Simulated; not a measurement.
# CrO2 (AuTe2 type): one cell under locks on the spin (series 2)

Task: run CrO2 (AuTe2 type) at one cell with the spin set up in several ways. Cell and atoms stay fixed. This structure was made by substitution into a known type, so it needn't be the compound's stable form.

Computed with an electronic-structure code (DFT LDA+U (U_eff = 4 eV on Cr d), plane waves, PAW, unless a step's input says otherwise).

### Step 1. The starting structure

Symmetry: C2/m, No. 12, monoclinic system. The conventional cell has a = 4.911 Å, b = 3.010 Å, c = 3.463 Å, α = 90.00°, β = 90.04°, γ = 90.00°. Around Cr (site symmetry 2/m) lie 6 O at 1.83 to 2.03 Å. O (site symmetry m) has 3 Cr at 1.83 to 2.03 Å in its first shell of neighbours.

Cell or atoms stand a little off a more symmetric structure (P-3m1 at a tolerance of 0.3 Å), so results at this geometry aren't those of that ideal crystal.

Structure file:

```
CELL_PARAMETERS angstrom
2.45543 -1.50523 0.00000
2.45543 1.50523 0.00000
-0.00242 0.00000 3.46268
ATOMIC_POSITIONS crystal
Cr 0.00000 0.00000 0.00000
O 0.68790 0.68790 0.28890
O 0.31210 0.31210 0.71110
```

The runs: no spin polarisation; total moment held at first, then free, 1.00 μB per cell; site moments held (series factor 0.95; the input gives the size); total moment locked at zero, no site moments, 0.00 μB per cell; total moment locked, 1.00 μB per cell.

An earlier series on this cell reached its lowest free state from «ferromagnetic start, free, natural orbitals of the symmetric run filled by rank», perhaps among other starts.

### Step 2. No spin polarisation

The input, input.yaml:

```yaml
crystal:
  lattice:
    - [2.45543417, -1.50522999, 0.0]
    - [2.45543417, 1.50522999, 0.0]
    - [-0.00241741, 0.0, 3.46267708]
  atoms:
    - { symbol: Cr, position: [0.0, 0.0, 0.0] }
    - { symbol: O, position: [0.6879, 0.6879, 0.2889] }
    - { symbol: O, position: [0.3121, 0.3121, 0.7111] }
basis:
  ecutwfc: 420
  ecutrho_ratio: 4
kpoints:
  mp_grid: { grid: [7, 7, 6] }
hamiltonian:
  xc: lda
  hubbard: { sites: [{ site: 0, l: d, u_eff: 4.0 }] }
scf:
  occupations: { method: gaussian, width: 0.05 }
  lower_state_search: "off"
  max_iter: 150
output:
  forces: true
  stress: true
  eigenvalues: true
  populations: true
  hubbard: { sites: [{ site: 0, l: d }] }
```

On the command line:

```sh
dft run input.yaml --threads 2 --pin off --max-ram 3072MiB --backend cpu --events-out ev --progress --plain --runs-dir out
```

What it wrote:

```text
Warning: RAYON_NUM_THREADS=2 ignored (pool sized by the plan → 2); use --threads N
Cr: projections on atomic orbitals take those of the free atom [Ne] 3s2 3p6 3d5 4s1, of charge +0.00 (hamiltonian.pseudopotentials.projection_atoms); the dataset's partial waves leave at most 7.0e-7 of an orbital's norm unspanned inside its sphere
O: projections on atomic orbitals take those of the free atom [He] 2s2 2p4, of charge +0.00 (hamiltonian.pseudopotentials.projection_atoms); the dataset's partial waves leave at most 1.9e-8 of an orbital's norm unspanned inside its sphere
Engine: dft, aarch64-unknown-linux-gnu
Pseudopotentials: kind: paw
Pseudopotential: Cr, paw, valence charge 14, recommended cutoff 420 eV (normal), Cr.paw
Pseudopotential: O, paw, valence charge 6, recommended cutoff 420 eV (normal), O.paw
Functional definition: SPW92
  exchange = slater_x
  correlation = pw_c
Crystal: 3 atoms, lattice volume = 25.596 Å³
Basis set: ecut = 420 eV, 511 PW (Γ)
Bands: 17, of which v1, the nominal top of the filled ones, is band 13 counted from 1 (12 counted from 0)
Symmetry: 4 space group operations
Space group: C2/m (ITA 12), of the structure as read, at distance tolerance 2.9e-5 Å
k-points: 88 of 294
Non-local potential: Cr, projectors of the file, l = 0: 3, l = 1: 2, l = 2: 3, l = 3: 1
Non-local potential: O, projectors of the file, l = 0: 2, l = 1: 2, l = 2: 1
PAW form: soft (Blöchl's): semilocal exchange-correlation on the pseudo side does not see the compensation charge
PAW frozen core: Cr, regenerated for the run's functional, and the local potential with it (the file was generated under x = pbe(κ = 0.804, μ = 0.2195149727645171), c = pbe(β = 0.06672455060314922))
PAW frozen core: O, regenerated for the run's functional, and the local potential with it (the file was generated under x = pbe(κ = 0.804, μ = 0.2195149727645171), c = pbe(β = 0.06672455060314922))
PAW one-centre angular grid: Cr, 590 points (default); XC on 64 Gauss nodes
PAW one-centre angular grid: O, 110 points (default); XC on 64 Gauss nodes
Initial density: superposition of atomic densities (chi_scale 0.1, normalization cell, long waves of neutral atoms under a Hubbard term (reshape's long-wave potential 0.01 eV rms, cloud 2.05 Å wide))
Initial wavefunctions: pseudopotential atomic-orbital guess
Functional: x = slater, c = lda
iter 1 solved again at ethr=2.57e-3 eV; its pass at ethr=3.10e-3 eV (dr2=6.69e-1 eV) is discarded
SCF iter   1: F=—  HF=-4427.132339 eV  |F-HF|=—  |Δ(HF+E_count)|=         —  Δρ=7.20e-2  dr2=6.70e-1  ethr=2.57e-3  ⟨swp⟩=1.0  Hψ=8180  notcnv=0
preconditioner: auto → none  [metal: Δε(μ)=0.021 eV  Ē_g=9.078 eV  σ=0.050 eV  W_gap=0.23  n_scr=8 (ndim 8)  ℏωp=31.1 eV  f_vac=0.000  D(μ)=2.65/eV (n_scr^D=24)  sad-step TF]
SCF iter   2: F=—  HF=-4427.333966 eV  |F-HF|=—  |Δ(HF+E_count)|=   2.02e-1  Δρ=5.07e-2  dr2=2.97e-1  ethr=2.57e-3  ⟨swp⟩=2.6  Hψ=2562  notcnv=0
SCF iter   3: F=—  HF=-4427.728918 eV  |F-HF|=—  |Δ(HF+E_count)|=   3.95e-1  Δρ=8.71e-2  dr2=1.93e0  ethr=1.14e-3  ⟨swp⟩=2.3  Hψ=3167  notcnv=0  recentre
SCF iter   4: F=—  HF=-4427.532118 eV  |F-HF|=—  |Δ(HF+E_count)|=   1.97e-1  Δρ=4.51e-2  dr2=2.34e-1  ethr=1.14e-3  ⟨swp⟩=2.7  Hψ=2720  notcnv=0
SCF iter   5: F=—  HF=-4427.769468 eV  |F-HF|=—  |Δ(HF+E_count)|=   2.37e-1  Δρ=1.59e-2  dr2=3.96e-2  ethr=9.00e-4  ⟨swp⟩=3.0  Hψ=3625  notcnv=0
SCF iter   6: F=—  HF=-4427.776521 eV  |F-HF|=—  |Δ(HF+E_count)|=   7.05e-3  Δρ=1.66e-2  dr2=4.09e-2  ethr=1.52e-4  ⟨swp⟩=2.0  Hψ=2863  notcnv=0
SCF iter   7: F=—  HF=-4427.786472 eV  |F-HF|=—  |Δ(HF+E_count)|=   9.95e-3  Δρ=7.37e-3  dr2=7.13e-3  ethr=1.52e-4  ⟨swp⟩=2.0  Hψ=2482  notcnv=0
SCF iter   8: F=—  HF=-4427.790385 eV  |F-HF|=—  |Δ(HF+E_count)|=   3.91e-3  Δρ=1.42e-3  dr2=2.90e-4  ethr=2.74e-5  ⟨swp⟩=2.3  Hψ=2309  notcnv=0
SCF iter   9: F=—  HF=-4427.790483 eV  |F-HF|=—  |Δ(HF+E_count)|=   9.83e-5  Δρ=7.93e-4  dr2=4.72e-5  ethr=1.12e-6  ⟨swp⟩=2.0  Hψ=2568  notcnv=0
SCF iter  10: F=—  HF=-4427.790576 eV  |F-HF|=—  |Δ(HF+E_count)|=   9.34e-5  Δρ=4.71e-4  dr2=3.50e-5  ethr=1.82e-7  ⟨swp⟩=2.0  Hψ=2226  notcnv=0
SCF iter  11: F=—  HF=-4427.790599 eV  |F-HF|=—  |Δ(HF+E_count)|=   2.21e-5  Δρ=5.49e-4  dr2=7.67e-5  ethr=1.35e-7  ⟨swp⟩=2.0  Hψ=2476  notcnv=0
SCF iter  12: F=—  HF=-4427.790598 eV  |F-HF|=—  |Δ(HF+E_count)|=   7.28e-7  Δρ=1.79e-4  dr2=4.80e-6  ethr=1.35e-7  ⟨swp⟩=1.7  Hψ=1572  notcnv=0
SCF iter  13: F=—  HF=-4427.790600 eV  |F-HF|=—  |Δ(HF+E_count)|=   1.73e-6  Δρ=6.68e-5  dr2=7.03e-7  ethr=1.85e-8  ⟨swp⟩=2.9  Hψ=2623  notcnv=0
SCF iter  14: F=-4427.790600 eV  HF=-4427.790600 eV  |F-HF|=8.34e-9  |Δ(HF+E_count)|=   2.10e-7  Δρ=1.27e-5  dr2=1.42e-8  ethr=3.85e-10  ⟨swp⟩=3.1  Hψ=6179  notcnv=0
SCF 1 converged in 14 iterations: F = -4427.790600 eV  dr2 = 1.42e-8
SCF converged after 14 iterations
Free energy (F): -4427.790600 eV
Harris-Foulkes:  -4427.790600 eV  (|F-HF|=8.34e-9)
Internal energy: -4427.790600 eV  (E = F + TS)
E sigma→0 (E₀):  -4427.790600 eV
Entropy (-TS):   -0.000000 eV (-0.000 meV/atom)
Fermi energy:    12.550852 eV
--- Per-component energies (eV) ---
  E_band       = -204.875764
  E_kinetic    = 687.998884
  E_local      = -1927.064557  (includes V_loc(G=0)·N_el)
  E_nonlocal   = 180.615143
  E_hartree    = 762.340468
  E_xc         = -282.759145
  E_vxc        = -363.124653  (∫ρ·V_xc dr)
  E_hubbard    = 3.453007  (on-site DFT+U / exact-exchange correction)
  E_vhub       = -1.956476  (the Hubbard potential's part of the band-sum identity)
  E_paw        = -1430.722813  (= ΣΔE_a)
  E_vpaw       = -306.030450  (= ΣTr[D̂ρ^β])
  E_aug_tail   = 0.005041  (compensation charges beyond the density's cutoff)
  E_ewald      = -2422.215596
  E_core_change = 0.558968  (= ΣΔE_core)
  E_smearing   = -0.000000  (= −TS)
  E_closure    = -0.000000  (closes the sum)
  Σ components = -4427.790600   (vs F -4427.790600, Δ=0.00e0)
--- Forces (eV/Å), atoms counted from 1 ---
  atom   1  Cr    -0.00000000     0.00000000     0.00000000
  atom   2  O      0.26392827    -0.00000000    -3.75929903
  atom   3  O     -0.26392827     0.00000000     3.75929903
  max |Σ_I F_I| component: 0.00e0 eV/Å
--- Stress (GPa, compression-positive) ---
      -28.721585       0.000000       5.662573
        0.000000      -0.993513      -0.000000
        5.663177      -0.000000      17.114671
  P = ⅓ Tr σ = -4.2001 GPa (-42.001 kbar)
--- Band table (eV; the first three rows and the last of 88) ---
  k-point 0: bands = ["-59.5472", "-32.1388", "-30.7230", "-30.5414", "-7.7689", "-3.7216", "5.4851", "6.7890", "7.0393", "10.7428", "11.4075", "11.4416", "12.3991", "12.9319", "13.6076", "15.5820", "15.6817"]
  k-point 1: bands = ["-59.5471", "-32.1405", "-30.7227", "-30.5450", "-7.5576", "-4.0886", "5.9329", "6.8434", "7.1986", "10.5795", "11.0087", "11.4144", "11.7452", "12.8734", "13.6393", "15.8633", "15.8742"]
  k-point 2: bands = ["-59.5471", "-32.1438", "-30.7221", "-30.5523", "-6.9599", "-4.9692", "6.9171", "7.1217", "7.6096", "10.2036", "10.3073", "10.3355", "11.2818", "12.7586", "13.6615", "16.2112", "16.3711"]
  k-point 87: bands = ["-59.5127", "-32.2889", "-30.8097", "-30.5998", "-5.8524", "-4.6740", "5.3887", "6.2357", "7.5447", "8.9087", "9.9110", "10.6641", "11.6728", "13.5046", "13.6517", "15.9613", "16.0152"]
Occupation matrices written to <dir>
--- Löwdin populations: 3 sites ---
  site symbol       q [e]
     0     Cr     12.8078
     1      O      6.5366
     2      O      6.5366
  spilling = 0.004577 (of n_electrons = 26.000000)
--- Occupation matrices: 1 shell (run DFT+U table (all-electron-ortho-atomic); ε = 1.54e-2) ---
  Cr0 d_3D: site group C2h (2/m)
  Cr0 d_3D -      Tr n = 2.2156  λ = 0.237 0.276 0.299 0.432 0.972  [yz 0.68 Bg(1.00) | z2 0.63 Ag(1.00) | xy 0.68 Bg(1.00) | xz 0.61 Ag(1.00) | x2-y2 0.39 Ag(1.00)]
  Tr n, λ and their labels are of the run-group-symmetrised matrices; stabiliser: 8 of 8 elements of G0×{1,Θ} (closed), max defect 1.7e-15 at τ = 3.3e-3
```

Run time: 2.6 s. Hardware: 2 threads of Arm Neoverse V2, shared host; peak memory 0.33 GiB.

Result: a gap on the mesh of 0.30 eV, pressure -4.2 GPa, no moment over 0.05 μB in any sphere, largest force component 3.76 eV/Å, 4 symmetry operations imposed.

How the shells are filled (orbitals counted by the eigenvalues of the occupation matrices):

```tsv
shell	channel	electrons	over 0.8	0.2 to 0.8	under 0.2
Cr 3d (atom 1)	each spin	2.22	1	4	0
```

[end of part 1 of 4]
